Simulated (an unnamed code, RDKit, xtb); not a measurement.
# C6H9ClS: ranking a sample of isomers

Which of a sample of isomers of C6H9ClS is the most stable in the gas at 298.15 K, and what are its properties? The sample is small against all isomers, and the most stable one of this formula need not be in it.

The funnel: GFN2-xTB relaxations, single points with a density functional, relaxations at B3LYP-D3(BJ)/def2-SVP, harmonic vibrations (at GFN2-xTB), and a last energy at a higher level. All values are calculated.

## 1. Candidates

Isomers were taken from a list of plausible structures; this is a sample, not all of them. That gives 14 candidates.

| label | SMILES | spin |
| --- | --- | --- |
| c029 | C[C@@H]1CCC(=S)[C@H]1Cl | singlet |
| c075 | C=CC(=S)CCCCl | singlet |
| c182 | C=C(CCl)CC(C)=S | singlet |
| c220 | C=C/C(C)=C(/Cl)SC | singlet |
| c339 | C=C(/C=C\Cl)CCS | singlet |
| c374 | C/C=C(/Cl)CC(C)=S | singlet |
| c469 | C=C/C(C)=C(\Cl)SC | singlet |
| c517 | CC(=S)C1(Cl)CCC1 | singlet |
| c538 | C[C@]1(Cl)CCCC1=S | singlet |
| c591 | C=C(C)/C=C(/Cl)SC | singlet |
| c627 | C[C@@H]1C[C@@H](Cl)CC1=S | singlet |
| c666 | C/C=C(/CCl)C(C)=S | singlet |
| c772 | S[C@@H]1CC/C(=C/Cl)C1 | singlet |
| c956 | C=CC/C=C(\Cl)SC | singlet |

Candidates are built by distance geometry, with a force field where one applies, in up to four conformers (letters a to d).

## 2. First filter: tight binding

All 33 starts are relaxed the same way. One of them, c029a (taken from a list of plausible isomers, embedded by distance geometry and MMFF94), in full:

start.xyz reads:

```xyz
17
c029a
C      2.033097     1.872433    -1.579387
C      0.605203     1.466282    -1.166673
C      0.588695     1.128012     0.311129
C      1.096849    -0.353490     0.401134
C      0.724578    -0.856809    -0.942795
C      0.222026     0.145773    -1.894420
Cl    -1.579644     0.010322    -1.903598
S      0.988406    -2.514917    -1.390011
H      2.027540     2.110520    -2.675941
H      2.320676     2.737060    -1.060656
H      2.804165     1.147432    -1.476129
H     -0.066296     2.281110    -1.371815
H     -0.418974     1.126240     0.729278
H      1.187565     1.755550     0.940709
H      0.616463    -0.895226     1.216845
H      2.192004    -0.389656     0.563123
H      0.543649     0.078186    -2.877013
```

On the command line:

```console
$ xtb start.xyz --gfn 2 --opt
```

Output, shortened:

```text
* xtb version 6.7.1
[...]
          :  # basis functions                  53          :
[...]
          :  # electrons                        46          :
[...]
          :  Hamiltonian                  GFN2-xTB          :
[...]
          :  net charge                          0          :
          :  unpaired electrons                  0          :
[...]
   *** convergence criteria satisfied after 14 iterations ***
[...]
   *** GEOMETRY OPTIMIZATION CONVERGED AFTER 10 ITERATIONS ***
[...]
   *** convergence criteria satisfied after 3 iterations ***
[...]
         ::                     SUMMARY                     ::
         :::::::::::::::::::::::::::::::::::::::::::::::::::::
         :: total energy             -25.231078399392 Eh    ::
         :: gradient norm              0.000473625624 Eh/a0 ::
         :: HOMO-LUMO gap              1.479827496029 eV    ::
         ::.................................................::
         :: SCC energy               -25.503043433841 Eh    ::
         :: -> isotropic ES            0.011644422926 Eh    ::
         :: -> anisotropic ES          0.000299388942 Eh    ::
         :: -> anisotropic XC          0.013325948941 Eh    ::
         :: -> dispersion             -0.015387580046 Eh    ::
         :: repulsion energy           0.271965034448 Eh    ::
         :: add. restraining           0.000000000000 Eh    ::
         :: total charge              -0.000000000000 e     ::
         :::::::::::::::::::::::::::::::::::::::::::::::::::::
[...]
        23        2.0000           -0.3650045              -9.9323 (HOMO)
        24                         -0.3106219              -8.4525 (LUMO)
[...]
     #   Z          covCN         q      C6AA      α(0)
     1   6          3.755    -0.111    22.682     6.791
     2   6          3.904    -0.020    20.872     6.494
     3   6          3.833    -0.067    21.758     6.636
     4   6          3.853    -0.068    21.763     6.635
     5   6          3.022     0.096    25.845     8.339
     6   6          3.831     0.061    19.537     6.289
     7  17          0.970    -0.180   104.800    15.662
     8  16          1.043    -0.228   148.863    20.635
     9   1          0.925     0.045     2.389     2.417
    10   1          0.925     0.051     2.312     2.378
    11   1          0.925     0.044     2.398     2.422
    12   1          0.924     0.054     2.272     2.357
    13   1          0.925     0.053     2.277     2.360
    14   1          0.925     0.049     2.332     2.388
[...]
     #   Z sym  total        # sym  WBO       # sym  WBO       # sym  WBO
 ---------------------------------------------------------------------------
     1   6      3.994 --     2      1.005    11      0.986     9      0.985
                            10      0.984
     2   6      3.991 --     1      1.005     3      0.992     6      0.987
                            12      0.967
     3   6      3.995 --     4      1.004     2      0.992    13      0.978
                            14      0.978
     4   6      3.996 --     5      1.039     3      1.004    15      0.946
                            16      0.941
     5   6      3.959 --     8      1.822     4      1.039     6      1.022
     6   6      3.936 --     5      1.022     2      0.987    17      0.963
                             7      0.900
     7  17      1.027 --     6      0.900
     8  16      2.028 --     5      1.822
[...]
molecular dipole:
                 x           y           z       tot (Debye)
 q only:        0.686       1.221       0.567
   full:        0.529       1.324       0.533       3.870
molecular quadrupole (traceless):
[...]
          | TOTAL ENERGY              -25.231078399392 Eh   |
          | GRADIENT NORM               0.000473625624 Eh/α |
          | HOMO-LUMO GAP               1.479827496029 eV   |
           -------------------------------------------------
[...]
```

## 3. What the search left

33 of the 33 relaxations converged. 33 distinct structures remain, the lowest 22 here:

| label | start | SMILES after | spin | energy (kcal/mol) |
| --- | --- | --- | --- | --- |
| c538a | drawn | C[C@]1(Cl)CCCC1=S | singlet | 0.0 |
| c627a | drawn | C[C@@H]1C[C@@H](Cl)CC1=S | singlet | 1.3 |
| c538b | drawn | C[C@]1(Cl)CCCC1=S | singlet | 1.3 |
| c627b | drawn | C[C@@H]1C[C@@H](Cl)CC1=S | singlet | 2.0 |
| c029a | drawn | C[C@@H]1CCC(=S)[C@H]1Cl | singlet | 2.8 |
| c029b | drawn | C[C@@H]1CCC(=S)[C@H]1Cl | singlet | 3.7 |
| c772a | drawn | S[C@@H]1CC/C(=C/Cl)C1 | singlet | 6.2 |
| c772b | drawn | S[C@@H]1CC/C(=C/Cl)C1 | singlet | 6.4 |
| c517b | drawn | CC(=S)C1(Cl)CCC1 | singlet | 18.0 |
| c517a | drawn | CC(=S)C1(Cl)CCC1 | singlet | 18.1 |
| c374a | drawn | C/C=C(/Cl)CC(C)=S | singlet | 24.3 |
| c374b | drawn | C/C=C(/Cl)CC(C)=S | singlet | 25.4 |
| c666b | drawn | C/C=C(/CCl)C(C)=S | singlet | 26.7 |
| c666a | drawn | C/C=C(/CCl)C(C)=S | singlet | 28.4 |
| c182a | drawn | C=C(CCl)CC(C)=S | singlet | 30.4 |
| c182b | drawn | C=C(CCl)CC(C)=S | singlet | 30.8 |
| c182c | drawn | C=C(CCl)CC(C)=S | singlet | 31.1 |
| c182d | drawn | C=C(CCl)CC(C)=S | singlet | 31.1 |
| c075d | drawn | C=CC(=S)CCCCl | singlet | 32.0 |
| c075a | drawn | C=CC(=S)CCCCl | singlet | 32.1 |
| c075c | drawn | C=CC(=S)CCCCl | singlet | 32.1 |
| c075b | drawn | C=CC(=S)CCCCl | singlet | 32.6 |

## 4. Screening with a density functional

A choice of the minima (the low ones first, few conformers of a pattern, up to a cap) and the lowest that fell apart get a single point at r2SCAN-D4/def2-SVP on the tight-binding geometry, and one at HF/STO-3G for comparison. The lowest singlets are also tried as triplets at the same geometry (label ending in t). The first, c538a:

input.yaml reads:

```yaml
crystal:
  periodic: [false, false, false]
  atoms:
    - {symbol: C, position_ang: [2.429625, 0.700487, -0.073145]}
    - {symbol: C, position_ang: [0.947529, 0.492119, 0.148271]}
    - {symbol: C, position_ang: [0.502020, 0.325459, 1.598415]}
    - {symbol: C, position_ang: [-0.875069, -0.330868, 1.485632]}
    - {symbol: C, position_ang: [-0.727119, -1.285471, 0.298283]}
    - {symbol: C, position_ang: [0.349693, -0.694874, -0.554563]}
    - {symbol: Cl, position_ang: [0.059417, 1.918849, -0.555390]}
    - {symbol: S, position_ang: [0.819428, -1.257825, -1.995945]}
    - {symbol: H, position_ang: [2.759685, 1.614648, 0.413782]}
    - {symbol: H, position_ang: [2.980736, -0.142194, 0.339318]}
    - {symbol: H, position_ang: [2.642624, 0.766180, -1.137443]}
    - {symbol: H, position_ang: [1.203149, -0.344684, 2.101178]}
    - {symbol: H, position_ang: [0.478120, 1.272445, 2.133264]}
    - {symbol: H, position_ang: [-1.624603, 0.428055, 1.260793]}
    - {symbol: H, position_ang: [-1.164941, -0.844547, 2.400054]}
    - {symbol: H, position_ang: [-0.398064, -2.276310, 0.625699]}
    - {symbol: H, position_ang: [-1.649429, -1.427142, -0.266005]}
basis:
  gaussian:
    orbitals: def2-SVP
hamiltonian:
  xc: r2scan
  dispersion: d4
scf:
  lower_state_search: "off"
```

On the command line:

```console
$ dft run input.yaml --threads 4 --pin off --max-ram 7830MiB --events-out events.jsonl --progress --plain --runs-dir runs
```

Output, shortened:

```text
Warning: RAYON_NUM_THREADS=4 ignored (pool sized by the plan → 4); use --threads N
Functional definition: r2SCAN
  name "r2SCAN"
[...]
1870 factors; their error is unknown
[...]
mean field -29709.55726596 eV, -1091.8060916628 hartree, gradient 3.9e-6 eV, S^2 0.000000; 0 other end points of the search recorded, 0 dependent functions left out
reference -29709.55727663 eV, -1091.8060920550 hartree; 39, 39 occupied and 126, 126 virtual orbitals, 1870 factors
Total energy: -29709.70374362 eV, -1091.8114746175 hartree
Checks for a lower state left out: stability, starts, cluster_reference, orbital_swaps, neighbouring_geometries, increment
```

It took 2.2 s on 4 threads of Arm Neoverse V2, shared host; peak memory 0.25 GiB.

Relative energies in kcal/mol, each column from its lowest structure that stays in one piece:

| label | SMILES | spin | GFN2-xTB | HF/STO-3G | r2SCAN-D4/def2-SVP |
| --- | --- | --- | --- | --- | --- |
| c538a | C[C@]1(Cl)CCCC1=S | singlet | 0.0 | 0.0 | 0.0 |
| c627a | C[C@@H]1C[C@@H](Cl)CC1=S | singlet | 1.3 | 0.6 | 0.7 |
| c627b | C[C@@H]1C[C@@H](Cl)CC1=S | singlet | 2.0 | 1.3 | 2.9 |
| c538b | C[C@]1(Cl)CCCC1=S | singlet | 1.3 | 0.9 | 3.1 |
| c029a | C[C@@H]1CCC(=S)[C@H]1Cl | singlet | 2.8 | 1.7 | 4.3 |
| c029b | C[C@@H]1CCC(=S)[C@H]1Cl | singlet | 3.7 | 1.0 | 5.1 |
| c772b | S[C@@H]1CC/C(=C/Cl)C1 | singlet | 6.4 | 4.9 | 9.5 |
| c772a | S[C@@H]1CC/C(=C/Cl)C1 | singlet | 6.2 | 6.8 | 9.7 |
| c374a | C/C=C(/Cl)CC(C)=S | singlet | 24.3 | 47.4 | 19.8 |
| c374b | C/C=C(/Cl)CC(C)=S | singlet | 25.4 | 47.7 | 20.6 |
| c666a | C/C=C(/CCl)C(C)=S | singlet | 28.4 | 47.7 | 21.3 |
| c666b | C/C=C(/CCl)C(C)=S | singlet | 26.7 | 49.7 | 21.7 |
| c517a | CC(=S)C1(Cl)CCC1 | singlet | 18.1 | 27.2 | 24.2 |
| c517b | CC(=S)C1(Cl)CCC1 | singlet | 18.0 | 27.4 | 24.4 |
| c538at | C[C@]1(Cl)CCCC1=S | triplet | – | – | 42.7 |
| c627at | C[C@@H]1C[C@@H](Cl)CC1=S | triplet | – | – | 47.2 |

## 5. Relaxing the best candidates

5 candidates are relaxed at B3LYP-D3(BJ)/def2-SVP (chosen among the lowest in one piece, one conformer a pattern). The first, c538a:

input.yaml: that of step 4 with these lines changed.

```diff
@@ -24,5 +24,9 @@
 hamiltonian:
-  xc: r2scan
-  dispersion: d4
+  xc: {name: B3LYP}
+  dispersion: d3bj
+relax:
+  f_tol: 0.006
+magnetization:
+  spin_polarized: false
 scf:
-  lower_state_search: "off"
+  lower_state_search: off
```

On the command line:

```console
$ dft run input.yaml --threads 4 --pin off --max-ram 7830MiB --events-out events.jsonl --progress --plain --runs-dir runs
```

Output, shortened:

```text
Warning: RAYON_NUM_THREADS=4 ignored (pool sized by the plan → 4); use --threads N
[...]
Functional definition: B3LYP
  name "B3LYP"
[...]
1849 factors; integrals over basis functions are off by at most 2.9e-4 eV
[...]
mean field -29715.59682606 eV, -1092.0280414028 hartree, gradient 3.6e-6 eV, S^2 0.000000; 0 other end points of the search recorded, 0 dependent functions left out
[...]
reference -29715.59709550 eV, -1092.0280513044 hartree; 39, 39 occupied and 126, 126 virtual orbitals, 1849 factors
relax step   1: F+E_penalty+E_count = -29716.58365240 eV  Δ(F+E_penalty+E_count) = +0.000e0 eV  max|allowed force component| = 6.334e-1 eV/Å  Δτ_max = 0.0000 Å  (17 SCF iters, accepted)
[...]
relax step   3: F+E_penalty+E_count = -29716.64950552 eV  Δ(F+E_penalty+E_count) = -9.559e-3 eV  max|allowed force component| = 1.275e-1 eV/Å  Δτ_max = 0.0382 Å  (21 SCF iters, accepted)
[...]
Atom 8 at     2.730447     1.687704     0.407480 Å, force     0.000585     0.000804    -0.000119 eV/Å
Atom 9 at     3.029092    -0.077107     0.335636 Å, force    -0.001288     0.001314    -0.000306 eV/Å
Atom 10 at     2.645583     0.813748    -1.158506 Å, force    -0.000043     0.000732    -0.000285 eV/Å
Atom 11 at     1.222414    -0.406388     2.076511 Å, force    -0.000089     0.001261    -0.001097 eV/Å
Atom 12 at     0.553794     1.242362     2.164582 Å, force    -0.000796     0.000674    -0.000130 eV/Å
Atom 13 at    -1.621959     0.461644     1.311887 Å, force     0.000707    -0.000639    -0.000402 eV/Å
Atom 14 at    -1.174740    -0.852634     2.421311 Å, force     0.000602    -0.000221    -0.000630 eV/Å
Atom 15 at    -0.525211    -2.297972     0.584927 Å, force    -0.001603     0.003391    -0.001554 eV/Å
Atom 16 at    -1.694376    -1.336688    -0.313607 Å, force     0.002188     0.000950     0.001027 eV/Å
Dipole moment:     0.001841    -0.095868     0.564706 e Å
Checks for a lower state left out: stability, starts, cluster_reference, orbital_swaps, neighbouring_geometries, increment
```

Run time: 26 s. Hardware: 4 threads of Arm Neoverse V2, shared host; peak memory 0.53 GiB.

Energy change by step (eV): 0.0000, -0.0563, -0.0659, -0.0671, -0.0678, -0.0683, -0.0686, -0.0687, -0.0688.

After the run. Some bond lengths: C1–C2 1.511 Å, C2–C3 1.531 Å, C3–C4 1.535 Å, C4–C5 1.540 Å, C2–C6 1.530 Å, C5–C6 1.518 Å, C2–Cl7 1.861 Å, C6–S8 1.623 Å, C1–H9 1.099 Å, C1–H10 1.102 Å, C1–H11 1.098 Å, C3–H12 1.105 Å, C3–H13 1.099 Å, C4–H14 1.100 Å, C4–H15 1.099 Å, C5–H16 1.104 Å. Some angles: C1–C2–C3 116.7°, C1–C2–C6 116.6°, C1–C2–Cl7 108.2°, C3–C2–C6 103.5°, C3–C2–Cl7 107.5°, C6–C2–Cl7 103.3°, C2–C3–C4 104.6°, C3–C4–C5 103.7°, C4–C5–C6 106.4°, C2–C6–C5 108.0°.

## 6. Ranking at B3LYP-D3(BJ)/def2-SVP

| label | spin | r2SCAN-D4/def2-SVP (kcal/mol) | B3LYP-D3(BJ)/def2-SVP, relaxed (kcal/mol) | time |
| --- | --- | --- | --- | --- |
| c538a | singlet | 0.0 | 0.0 | 26 s |
| c627a | singlet | 0.7 | 0.5 | 23 s |
| c029a | singlet | 4.3 | 3.9 | 29 s |
| c772b | singlet | 9.5 | 8.4 | 42 s |
| c374a | singlet | 19.8 | 16.8 | 20 s |

c538a: Some bond lengths: C1–C2 1.511 Å, C2–C3 1.531 Å, C3–C4 1.535 Å, C4–C5 1.540 Å, C2–C6 1.530 Å, C5–C6 1.518 Å, C2–Cl7 1.861 Å, C6–S8 1.623 Å, C1–H9 1.099 Å, C1–H10 1.102 Å, C1–H11 1.098 Å, C3–H12 1.105 Å, C3–H13 1.099 Å, C4–H14 1.100 Å, C4–H15 1.099 Å, C5–H16 1.104 Å. Some angles: C1–C2–C3 116.7°, C1–C2–C6 116.6°, C1–C2–Cl7 108.2°, C3–C2–C6 103.5°, C3–C2–Cl7 107.5°, C6–C2–Cl7 103.3°, C2–C3–C4 104.6°, C3–C4–C5 103.7°, C4–C5–C6 106.4°, C2–C6–C5 108.0°.

c627a: Some bond lengths: C1–C2 1.523 Å, C2–C3 1.540 Å, C3–C4 1.529 Å, C4–C5 1.530 Å, C2–C6 1.524 Å, C5–C6 1.518 Å, C4–Cl7 1.826 Å, C6–S8 1.625 Å, C1–H9 1.102 Å, C1–H10 1.101 Å, C1–H11 1.099 Å, C2–H12 1.107 Å, C3–H13 1.098 Å, C3–H14 1.105 Å, C4–H15 1.096 Å, C5–H16 1.106 Å. Some angles: C1–C2–C3 116.1°, C1–C2–C6 115.5°, C3–C2–C6 103.9°, C2–C3–C4 104.2°, C3–C4–C5 103.4°, C3–C4–Cl7 110.1°, C5–C4–Cl7 110.0°, C4–C5–C6 105.6°, C2–C6–C5 108.3°, C2–C6–S8 126.4°.

c029a: Some bond lengths: C1–C2 1.533 Å, C2–C3 1.546 Å, C3–C4 1.544 Å, C4–C5 1.518 Å, C2–C6 1.533 Å, C5–C6 1.516 Å, C6–Cl7 1.832 Å, C5–S8 1.623 Å, C1–H9 1.101 Å, C1–H10 1.101 Å, C1–H11 1.102 Å, C2–H12 1.100 Å, C3–H13 1.099 Å, C3–H14 1.100 Å, C4–H15 1.101 Å, C4–H16 1.102 Å. Some angles: C1–C2–C3 112.6°, C1–C2–C6 110.2°, C3–C2–C6 102.5°, C2–C3–C4 104.8°, C3–C4–C5 106.0°, C4–C5–C6 107.4°, C4–C5–S8 127.2°, C6–C5–S8 125.3°, C2–C6–C5 104.3°, C2–C6–Cl7 110.3°.

c772b: Some bond lengths: C1–C2 1.536 Å, C2–C3 1.538 Å, C3–C4 1.521 Å, C4–C5 1.334 Å, C1–C6 1.541 Å, C4–C6 1.514 Å, C5–Cl7 1.746 Å, C1–S8 1.828 Å, S8–H9 1.355 Å, C1–H10 1.103 Å, C2–H11 1.104 Å, C2–H12 1.099 Å, C3–H13 1.105 Å, C3–H14 1.100 Å, C5–H15 1.092 Å, C6–H16 1.100 Å. Some angles: C1–C2–C3 103.0°, C2–C1–C6 104.0°, C2–C1–S8 116.0°, C6–C1–S8 115.8°, C2–C3–C4 103.6°, C3–C4–C5 124.6°, C3–C4–C6 109.3°, C5–C4–C6 126.1°, C4–C5–Cl7 122.5°, C1–C6–C4 104.3°.

## 7. Are they minima? Harmonic frequencies

The lowest few in one piece go on as finalists (c374a drops out). In this search the thermal terms come from GFN2-xTB at its own nearest minimum. The first, c538a:

start.xyz reads:

```xyz
17
c538a
C      2.433550     0.749877    -0.083046
C      0.965035     0.477605     0.147410
C      0.518350     0.299938     1.600495
C     -0.879627    -0.326895     1.502018
C     -0.773653    -1.265263     0.285165
C      0.376631    -0.746149    -0.558329
Cl    -0.007277     1.893774    -0.568053
S      0.934747    -1.403230    -1.933682
H      2.730447     1.687704     0.407480
H      3.029092    -0.077107     0.335636
H      2.645583     0.813748    -1.158506
H      1.222414    -0.406388     2.076511
H      0.553794     1.242362     2.164582
H     -1.621959     0.461644     1.311887
H     -1.174740    -0.852634     2.421311
H     -0.525211    -2.297972     0.584927
H     -1.694376    -1.336688    -0.313607
```

On the command line:

```console
$ xtb start.xyz --gfn 2 --ohess tight
```

Output, shortened:

```text
* xtb version 6.7.1
[...]
          :  # basis functions                  53          :
[...]
          :  # electrons                        46          :
[...]
          :  Hamiltonian                  GFN2-xTB          :
[...]
          :  net charge                          0          :
          :  unpaired electrons                  0          :
[...]
   *** convergence criteria satisfied after 13 iterations ***
[...]
   *** GEOMETRY OPTIMIZATION CONVERGED AFTER 11 ITERATIONS ***
[...]
   *** convergence criteria satisfied after 3 iterations ***
[...]
         ::                     SUMMARY                     ::
         :::::::::::::::::::::::::::::::::::::::::::::::::::::
         :: total energy             -25.235563072997 Eh    ::
         :: gradient norm              0.000167455012 Eh/a0 ::
         :: HOMO-LUMO gap              1.508882271619 eV    ::
         ::.................................................::
         :: SCC energy               -25.508183957315 Eh    ::
         :: -> isotropic ES            0.012100781926 Eh    ::
         :: -> anisotropic ES          0.000236038412 Eh    ::
         :: -> anisotropic XC          0.013113760478 Eh    ::
         :: -> dispersion             -0.015610708433 Eh    ::
         :: repulsion energy           0.272620884318 Eh    ::
         :: add. restraining           0.000000000000 Eh    ::
         :: total charge              -0.000000000000 e     ::
         :::::::::::::::::::::::::::::::::::::::::::::::::::::
[...]
        23        2.0000           -0.3629786              -9.8771 (HOMO)
        24                         -0.3075284              -8.3683 (LUMO)
[...]
molecular dipole:
                 x           y           z       tot (Debye)
 q only:        0.058      -0.307       1.345
   full:       -0.045      -0.160       1.447       3.701
molecular quadrupole (traceless):
[...]
          | TOTAL ENERGY              -25.235563073033 Eh   |
          | TOTAL ENTHALPY            -25.090969867607 Eh   |
          | TOTAL FREE ENERGY         -25.134363993173 Eh   |
          | GRADIENT NORM               0.000166755989 Eh/α |
[...]
```

## 8. Zero-point energy and free-energy terms

As xtb prints them, at 298.15 K, with its own treatment of low modes:

| label | SMILES | spin | lowest mode (cm⁻¹) | zero-point (kcal/mol) | G − E (kcal/mol) |
| --- | --- | --- | --- | --- | --- |
| c538a | C[C@]1(Cl)CCCC1=S | singlet | 66 | 84.7 | 63.5 |
| c627a | C[C@@H]1C[C@@H](Cl)CC1=S | singlet | 46 | 84.7 | 63.4 |
| c029a | C[C@@H]1CCC(=S)[C@H]1Cl | singlet | 56 | 85.0 | 63.6 |
| c772b | S[C@@H]1CC/C(=C/Cl)C1 | singlet | 52 | 82.8 | 61.1 |

[end of part 1 of 2]
